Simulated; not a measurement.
# CaAs3: candidate structures, part 3 of 4

2 trial structures of CaAs3 are relaxed, then compared.

DFT PBE, scalar-relativistic, plane waves, PAW. The steps go on from the part before.

### Step 7. Quick check of gap, pressure and forces (candidate B)

input.yaml reads:

```yaml
crystal:
  lattice:
    - [0.0, 3.657328102, 3.657328102]
    - [3.657328102, 0.0, 3.657328102]
    - [3.657328102, 3.657328102, 0.0]
  atoms:
    - { symbol: Ca, position: [0.0, 0.0, 0.0] }
    - { symbol: As, position: [0.5, 0.5, 0.5] }
    - { symbol: As, position: [0.25, 0.25, 0.25] }
    - { symbol: As, position: [0.75, 0.75, 0.75] }
basis:
  ecutwfc: 420
kpoints:
  mp_grid: { grid: [4, 4, 4] }
hamiltonian:
  xc: pbe
scf:
  occupations: { method: gaussian, width: 0.1 }
  lower_state_search: "off"
output:
  forces: true
  stress: true
  eigenvalues: true
```

Command:

```
$ dft run input.yaml --threads 1 --pin off --max-ram 2560MiB --backend cpu --events-out ev --progress --plain --runs-dir out
```

Standard output (excerpt; [...] marks lines left out):

```text
[...]
SCF converged after 6 iterations
Free energy (F): -16385.567185 eV
[...]
E sigma→0 (E₀):  -16385.556595 eV
Entropy (-TS):   -0.021181 eV (-5.295 meV/atom)
Fermi energy:    8.740969 eV
[...]
--- Forces (eV/Å), atoms counted from 1 ---
  atom   1  Ca    -0.00000000     0.00000000    -0.00000000
  atom   2  As    -0.00000000     0.00000000     0.00000000
  atom   3  As     0.00000000     0.00000000     0.00000000
  atom   4  As     0.00000000     0.00000000    -0.00000000
[...]
--- Stress (GPa, compression-positive) ---
       -5.093862      -0.000000      -0.000000
        0.000000      -5.093862      -0.000000
       -0.000000      -0.000000      -5.093862
  P = ⅓ Tr σ = -5.0939 GPa (-50.939 kbar)
--- Band table (eV; the first three rows and the last of 8) ---
[...]
```

It took 0.9 s on 1 thread of Intel Xeon 6975P-C (Granite Rapids), shared host; peak memory 0.39 GiB.

The probe gives pressure -5.1 GPa, largest force 0.00 eV/Å, gap on this mesh none (metal). Stress or forces are large, so a loose relaxation on a coarse mesh comes first.

### Step 8. Rough relaxation on the coarse mesh (candidate B)

Changes to input.yaml since step 7:

```diff
@@ -23 +23,6 @@
   eigenvalues: true
+relax:
+  adjacent_minimum: "off"
+  f_tol: 0.04
+  max_steps: 70
+  cell: { stress_tol: 0.4 }
```

Command:

```
$ dft run input.yaml --threads 1 --pin off --max-ram 2560MiB --backend cpu --events-out ev --progress --plain --runs-dir out
```

Standard output:

```text
Warning: RAYON_NUM_THREADS=1 ignored (pool sized by the plan → 1); use --threads N
[... 9 set-up lines as earlier in the session ...]
Crystal: 4 atoms, lattice volume = 97.841 Å³
Basis set: ecut = 420 eV, 1917 PW (Γ), exchange–correlation on 72×72×72 points (8 copies of the dense FFT grid, shifted against one another)
Bands: 33, of which v1, the nominal top of the filled ones, is band 28 counted from 1 (27 counted from 0)
Symmetry: 48 space group operations
Space group: Fm-3m (ITA 225), of the structure as read, at distance tolerance 4.6e-5 Å
k-points: 8 of 64
[... 8 set-up lines as earlier in the session ...]
SCF iter   1: F=—  HF=-16385.566484 eV  |F-HF|=—  |Δ(HF+E_count)|=         —  Δρ=1.18e-3  dr2=2.22e-3  ethr=1.77e-3  ⟨swp⟩=6.5  Hψ=1066  notcnv=0
preconditioner: auto → Resta (q_TF=auto, 2.479 Å⁻¹)  ε∞=5.8  [insulator: Δε(μ)=0.387 eV  Ē_g=7.079 eV  σ=0.100 eV  W_gap=0.70  n_scr=26 (ndim 8)  ℏωp=15.5 eV  f_vac=0.000  D(μ)=4.28/eV (n_scr^D=26)  ε∞_Penn≈5.8]
SCF iter   2: F=—  HF=-16385.567117 eV  |F-HF|=—  |Δ(HF+E_count)|=   6.33e-4  Δρ=7.56e-4  dr2=1.20e-3  ethr=4.04e-6  ⟨swp⟩=2.0  Hψ=381  notcnv=0
SCF iter   3: F=—  HF=-16385.567199 eV  |F-HF|=—  |Δ(HF+E_count)|=   8.25e-5  Δρ=1.85e-4  dr2=4.03e-5  ethr=2.18e-6  ⟨swp⟩=2.0  Hψ=304  notcnv=0  defer=2
SCF iter   4: F=—  HF=-16385.567186 eV  |F-HF|=—  |Δ(HF+E_count)|=   1.34e-5  Δρ=7.21e-5  dr2=6.84e-6  ethr=7.33e-8  ⟨swp⟩=2.0  Hψ=424  notcnv=0  defer=1
SCF iter   5: F=—  HF=-16385.567185 eV  |F-HF|=—  |Δ(HF+E_count)|=   6.41e-7  Δρ=2.81e-5  dr2=5.86e-7  ethr=1.24e-8  ⟨swp⟩=2.0  Hψ=425  notcnv=0  defer=1
SCF iter   6: F=-16385.567185 eV  HF=-16385.567185 eV  |F-HF|=3.76e-8  |Δ(HF+E_count)|=   3.68e-7  Δρ=8.19e-6  dr2=7.20e-8  ethr=1.82e-10  ⟨swp⟩=7.0  Hψ=1146  notcnv=0
SCF 1 converged in 6 iterations: F = -16385.567185 eV  dr2 = 7.20e-8
relax step   1: F+E_penalty+E_count = -16385.56718538 eV  Δ(F+E_penalty+E_count) = +0.000e0 eV  max|allowed force component| = 2.313e-18 eV/Å  Δτ_max = 0.0000 Å  P = -5.094 GPa  Ω = 97.841 Å³  (6 SCF iters, dr2 threshold 1.00e-7 eV, accepted)
Crystal: 4 atoms, lattice volume = 86.145 Å³
Basis set: ecut = 420 eV, 1687 PW (Γ), exchange–correlation on 72×72×72 points (8 copies of the dense FFT grid, shifted against one another)
[... 2 set-up lines as earlier in the session ...]
iter 1 solved again at ethr=2.76e-4 eV; its pass at ethr=3.10e-3 eV (dr2=1.52e-1 eV) is discarded
SCF iter   1: F=—  HF=-16385.798135 eV  |F-HF|=—  |Δ(HF+E_count)|=         —  Δρ=7.40e-3  dr2=1.52e-1  ethr=2.76e-4  ⟨swp⟩=1.0  Hψ=1328  notcnv=0
preconditioner: auto → none  [insulator: Δε(μ)=0.259 eV  Ē_g=7.442 eV  σ=0.100 eV  W_gap=0.93  n_scr=14 (ndim 8)  ℏωp=16.5 eV  f_vac=0.000  D(μ)=1.14/eV (n_scr^D=0)  ε∞_Penn≈5.9]
SCF iter   2: F=—  HF=-16385.753126 eV  |F-HF|=—  |Δ(HF+E_count)|=   4.50e-2  Δρ=2.64e-3  dr2=6.28e-3  ethr=2.76e-4  ⟨swp⟩=2.8  Hψ=414  notcnv=0
SCF iter   3: F=—  HF=-16385.751709 eV  |F-HF|=—  |Δ(HF+E_count)|=   1.42e-3  Δρ=1.03e-3  dr2=1.35e-3  ethr=1.14e-5  ⟨swp⟩=2.0  Hψ=522  notcnv=0
SCF iter   4: F=—  HF=-16385.751662 eV  |F-HF|=—  |Δ(HF+E_count)|=   4.68e-5  Δρ=4.23e-4  dr2=2.18e-4  ethr=2.46e-6  ⟨swp⟩=1.2  Hψ=267  notcnv=0
SCF iter   5: F=—  HF=-16385.751645 eV  |F-HF|=—  |Δ(HF+E_count)|=   1.75e-5  Δρ=1.06e-4  dr2=8.00e-6  ethr=3.97e-7  ⟨swp⟩=3.0  Hψ=498  notcnv=0
SCF iter   6: F=-16385.751648 eV  HF=-16385.751648 eV  |F-HF|=7.41e-8  |Δ(HF+E_count)|=   3.19e-6  Δρ=2.13e-5  dr2=3.11e-7  ethr=7.27e-10  ⟨swp⟩=3.8  Hψ=1081  notcnv=0
SCF 2 converged in 6 iterations: F = -16385.751648 eV  dr2 = 3.11e-7
relax step   2: F+E_penalty+E_count = -16385.75164790 eV  Δ(F+E_penalty+E_count) = -1.845e-1 eV  max|allowed force component| = 3.007e-17 eV/Å  Δτ_max = 0.0000 Å  P = +0.717 GPa  Ω = 86.145 Å³  energy of the carried Pulay correction = +1.261e-3 eV  (6 SCF iters, dr2 threshold 4.00e-7 eV, accepted)
Crystal: 4 atoms, lattice volume = 87.435 Å³
iter 1 solved again at ethr=5.32e-6 eV; its pass at ethr=3.10e-3 eV (dr2=2.92e-3 eV) is discarded
SCF iter   1: F=—  HF=-16385.754482 eV  |F-HF|=—  |Δ(HF+E_count)|=         —  Δρ=1.00e-3  dr2=2.85e-3  ethr=5.32e-6  ⟨swp⟩=2.1  Hψ=1230  notcnv=0
preconditioner: auto → Kerker (q_TF=auto, 2.525 Å⁻¹)  [metal: Δε(μ)=0.104 eV  Ē_g=7.525 eV  σ=0.100 eV  W_gap=0.48  n_scr=26 (ndim 8)  ℏωp=16.4 eV  f_vac=0.000  D(μ)=2.70/eV (n_scr^D=14)]
SCF iter   2: F=—  HF=-16385.753962 eV  |F-HF|=—  |Δ(HF+E_count)|=   5.20e-4  Δρ=4.94e-4  dr2=7.25e-4  ethr=5.18e-6  ⟨swp⟩=1.4  Hψ=267  notcnv=0
preconditioner: auto → Resta (q_TF=auto, 2.525 Å⁻¹)  ε∞=5.7  [insulator: Δε(μ)=0.117 eV  Ē_g=7.520 eV  σ=0.100 eV  W_gap=0.54  n_scr=26 (ndim 8)  ℏωp=16.4 eV  f_vac=0.000  D(μ)=2.60/eV (n_scr^D=14)  ε∞_Penn≈5.7]
SCF iter   3: F=—  HF=-16385.753752 eV  |F-HF|=—  |Δ(HF+E_count)|=   2.11e-4  Δρ=1.81e-4  dr2=6.74e-5  ethr=1.32e-6  ⟨swp⟩=2.0  Hψ=472  notcnv=0
SCF iter   4: F=—  HF=-16385.753734 eV  |F-HF|=—  |Δ(HF+E_count)|=   1.71e-5  Δρ=7.88e-5  dr2=6.96e-6  ethr=1.23e-7  ⟨swp⟩=2.0  Hψ=475  notcnv=0
iter 5 did not close the SCF: its close was put off for the readings that it lacked (scf_convergence_deferred on its scf_iter line)
SCF iter   5: F=-16385.753733 eV  HF=-16385.753733 eV  |F-HF|=5.10e-9  |Δ(HF+E_count)|=   1.66e-6  Δρ=1.88e-5  dr2=2.70e-7  ethr=1.27e-8  ⟨swp⟩=2.0  Hψ=474  notcnv=0
SCF iter   6: F=-16385.753733 eV  HF=-16385.753733 eV  |F-HF|=4.01e-8  |Δ(HF+E_count)|=   6.72e-8  Δρ=4.53e-6  dr2=1.38e-8  ethr=4.91e-10  ⟨swp⟩=2.2  Hψ=1012  notcnv=0
SCF 3 converged in 6 iterations: F = -16385.753733 eV  dr2 = 1.38e-8
relax step   3: F+E_penalty+E_count = -16385.75373283 eV  Δ(F+E_penalty+E_count) = -2.085e-3 eV  max|allowed force component| = 2.429e-17 eV/Å  Δτ_max = 0.0000 Å  P = -0.150 GPa  Ω = 87.435 Å³  energy of the carried Pulay correction = +1.114e-3 eV  (6 SCF iters, dr2 threshold 4.00e-7 eV, accepted)
[... 1 set-up line as earlier in the session ...]
iter 1 solved again at ethr=1.97e-7 eV; its pass at ethr=3.10e-3 eV (dr2=1.08e-4 eV) is discarded
SCF iter   1: F=—  HF=-16385.752774 eV  |F-HF|=—  |Δ(HF+E_count)|=         —  Δρ=7.48e-5  dr2=9.40e-7  ethr=1.97e-7  ⟨swp⟩=3.1  Hψ=1672  notcnv=0
preconditioner: auto → Resta (q_TF=auto, 2.525 Å⁻¹)  ε∞=5.8  [insulator: Δε(μ)=0.125 eV  Ē_g=7.511 eV  σ=0.100 eV  W_gap=0.58  n_scr=26 (ndim 8)  ℏωp=16.4 eV  f_vac=0.000  D(μ)=2.52/eV (n_scr^D=14)  ε∞_Penn≈5.8]
SCF iter   2: F=—  HF=-16385.752776 eV  |F-HF|=—  |Δ(HF+E_count)|=   2.08e-6  Δρ=4.69e-5  dr2=6.50e-7  ethr=1.71e-9  ⟨swp⟩=2.0  Hψ=483  notcnv=0
SCF iter   3: F=—  HF=-16385.752776 eV  |F-HF|=—  |Δ(HF+E_count)|=   1.89e-7  Δρ=1.91e-5  dr2=1.19e-7  ethr=1.18e-9  ⟨swp⟩=1.9  Hψ=286  notcnv=0
iter 4 did not close the SCF: its close was put off for the readings that it lacked (scf_convergence_deferred on its scf_iter line)
SCF iter   4: F=-16385.752776 eV  HF=-16385.752776 eV  |F-HF|=5.97e-10  |Δ(HF+E_count)|=   9.54e-9  Δρ=2.03e-6  dr2=1.72e-9  ethr=2.16e-10  ⟨swp⟩=2.0  Hψ=483  notcnv=0
iter 5 did not close the SCF: its close was put off for the readings that it lacked (scf_convergence_deferred on its scf_iter line)
SCF iter   5: F=-16385.752776 eV  HF=-16385.752776 eV  |F-HF|=1.13e-10  |Δ(HF+E_count)|=  6.91e-11  Δρ=2.44e-7  dr2=5.68e-11  ethr=3.13e-12  ⟨swp⟩=2.0  Hψ=471  notcnv=0
SCF iter   6: F=-16385.752776 eV  HF=-16385.752776 eV  |F-HF|=1.82e-11  |Δ(HF+E_count)|=  4.00e-11  Δρ=9.44e-8  dr2=8.13e-12  ethr=1.00e-12  ⟨swp⟩=2.0  Hψ=780  notcnv=0
SCF 4 converged in 6 iterations: F = -16385.752776 eV  dr2 = 8.13e-12
relax step   4: F+E_penalty+E_count = -16385.75277592 eV  Δ(F+E_penalty+E_count) = +9.569e-4 eV  max|allowed force component| = 2.660e-17 eV/Å  Δτ_max = 0.0000 Å  P = -0.156 GPa  Ω = 87.435 Å³  stress off target by 1.56e-1 GPa  SCF on the basis re-selected at this cell (its energy is not comparable with the rows above)  (6 SCF iters)
basis re-selected at this cell: Δ(F+E_penalty+E_count) = +9.569e-4 eV, ΔP = -0.006 GPa vs the last step (what re-selecting the basis moved, of the pressure what is left beyond the Pulay correction that the steps carried, after the strain that the cell walked since its last selection, with what the two solves' SCF thresholds leave and, on support functions, any second-order correction that the steps lacked; it is no measure of the basis error at this ecutwfc). This SCF's stress stands 1.56e-1 GPa from its target on what of the cell is left free (relax.cell.stress_tol is 4.00e-1 GPa) and its largest allowed force component is 2.66e-17 eV/Å (relax.f_tol is 4.00e-2 eV/Å): within both
SCF converged after 6 iterations
Free energy (F): -16385.752776 eV
Harris-Foulkes:  -16385.752776 eV  (|F-HF|=1.82e-11)
Internal energy: -16385.740153 eV  (E = F + TS)
E sigma→0 (E₀):  -16385.746464 eV
Entropy (-TS):   -0.012623 eV (-3.156 meV/atom)
Fermi energy:    10.318001 eV
--- Per-component energies (eV) ---
  E_band       = -806.618294
  E_kinetic    = 584.653359
  E_local      = -5509.580119  (includes V_loc(G=0)·N_el)
  E_nonlocal   = -1949.844312
  E_hartree    = 2920.157280
  E_xc         = -374.998188
  E_vxc        = -408.886782  (∫ρ·V_xc dr)
  E_paw        = -6360.612811  (= ΣΔE_a)
  E_vpaw       = 636.724870  (= ΣTr[D̂ρ^β])
  E_aug_tail   = 0.000018  (compensation charges beyond the density's cutoff)
  E_ewald      = -5695.515379
  E_smearing   = -0.012623  (= −TS)
  E_closure    = 0.000000  (closes the sum)
  Σ components = -16385.752776   (vs F -16385.752776, Δ=0.00e0)
--- Forces (eV/Å), atoms counted from 1 ---
  atom   1  Ca     0.00000000    -0.00000000    -0.00000000
  atom   2  As    -0.00000000     0.00000000     0.00000000
  atom   3  As     0.00000000     0.00000000     0.00000000
  atom   4  As     0.00000000    -0.00000000    -0.00000000
  max |Σ_I F_I| component: 2.31e-18 eV/Å
--- Stress (GPa, compression-positive) ---
       -0.155632      -0.000000      -0.000000
       -0.000000      -0.155632      -0.000000
       -0.000000      -0.000000      -0.155632
  P = ⅓ Tr σ = -0.1556 GPa (-1.556 kbar)
--- Band table (eV; the first three rows and the last of 8) ---
  k-point 0: bands = ["-30.4708", "-26.0298", "-26.0298", "-26.0262", "-26.0262", "-26.0262", "-25.0987", "-25.0987", "-25.0987", "-25.0965", "-25.0965", "-25.0953", "-25.0953", "-25.0953", "-25.0876", "-25.0876", "-11.5219", "-11.5219", "-11.5219", "-2.8050", "1.3702", "2.2907", "7.2991", "7.2991", "7.2991", "7.9208", "7.9208", "7.9208", "11.6165", "11.6165", "11.6165", "12.3713", "12.3713"]
  k-point 1: bands = ["-30.4705", "-26.0297", "-26.0297", "-26.0262", "-26.0262", "-26.0262", "-25.0981", "-25.0981", "-25.0979", "-25.0959", "-25.0958", "-25.0958", "-25.0952", "-25.0952", "-25.0889", "-25.0889", "-11.5377", "-11.5236", "-11.5236", "-2.3417", "0.7647", "1.6780", "6.7959", "6.7959", "7.1274", "8.4001", "8.4001", "10.0802", "10.9872", "11.2409", "11.2409", "13.6860", "13.6860"]
  k-point 2: bands = ["-30.4702", "-26.0297", "-26.0297", "-26.0262", "-26.0262", "-26.0262", "-25.0970", "-25.0970", "-25.0969", "-25.0969", "-25.0969", "-25.0966", "-25.0921", "-25.0921", "-25.0920", "-25.0920", "-11.5532", "-11.5252", "-11.5252", "-1.4609", "-0.4031", "1.3506", "6.4966", "6.4966", "7.4063", "8.6632", "8.6632", "10.4198", "11.2512", "11.2512", "12.5870", "14.7480", "14.9908"]
  k-point 7: bands = ["-30.4701", "-26.0297", "-26.0297", "-26.0262", "-26.0262", "-26.0262", "-25.0980", "-25.0974", "-25.0968", "-25.0968", "-25.0961", "-25.0958", "-25.0945", "-25.0945", "-25.0896", "-25.0896", "-11.5418", "-11.5418", "-11.5315", "-0.6719", "-0.1107", "-0.1107", "5.1220", "7.3661", "7.3661", "8.5334", "10.8929", "10.9056", "11.5151", "12.0150", "12.0150", "13.8533", "14.8486"]
--- Relaxed structure (3 steps of the walk, 3 accepted, 1 SCFs on fresh bases) ---
  F+E_penalty+E_count = -16385.75277592 eV   max|allowed force component| = 2.660e-17 eV/Å   (the final SCF, on the basis selected at the relaxed cell)
  cell:  # Å, volume = 87.4347 Å³
    - [1.910764512335846e-34, 3.522772374279784, 3.522772374279784]
    - [3.522772374279784, 3.948913325494082e-34, 3.522772374279784]
    - [3.522772374279784, 3.522772374279784, -2.547686016447795e-34]
  atoms:
    - { symbol: Ca, position: [4.497482959855682e-34, -4.83003305865204e-34, -2.332136130991979e-34] }
    - { symbol: As, position: [0.5000000000000001, 0.5000000000000001, 0.5000000000000001] }
    - { symbol: As, position: [0.25000000000000006, 0.25000000000000006, 0.25000000000000006] }
    - { symbol: As, position: [0.75, 0.75, 0.75] }
```

Wall time 3.8 s (1 thread of Intel Xeon 6975P-C (Granite Rapids), shared host); peak memory 0.4 GiB.

The steps of the relaxation:

```
step  E - E(step 1) (eV/cell)  largest force component (eV/Å)  pressure (GPa)  volume (Å³)
   1                   0.0000                          0.0000           -5.09        97.84
   2                  -0.1845                          0.0000            0.72        86.14
   3                  -0.1865                          0.0000           -0.15        87.43
   4                  -0.1856                          0.0000           -0.16        87.43
```

Step 1 is the start. Step 4 repeats the geometry before it on a plane-wave basis chosen anew for that cell, so its energy need not be comparable with the rows above.

Lengths and angles in the start's conventional setting:

|  | before | after | change |
| --- | --- | --- | --- |
| a (Å) | 7.315 | 7.046 | -3.7 % |
| b (Å) | 7.315 | 7.046 | -3.7 % |
| c (Å) | 7.315 | 7.046 | -3.7 % |
| volume (Å³/atom) | 24.46 | 21.86 | -10.6 % |
| shortest distance (Å) | 3.167 | 3.051 | -3.7 % |
| space group (0.01 Å) | Fm-3m | Fm-3m | same |

The run keeps the 48 symmetry operations of the start, so it could not have lowered the symmetry.

[end of part 3 of 4]
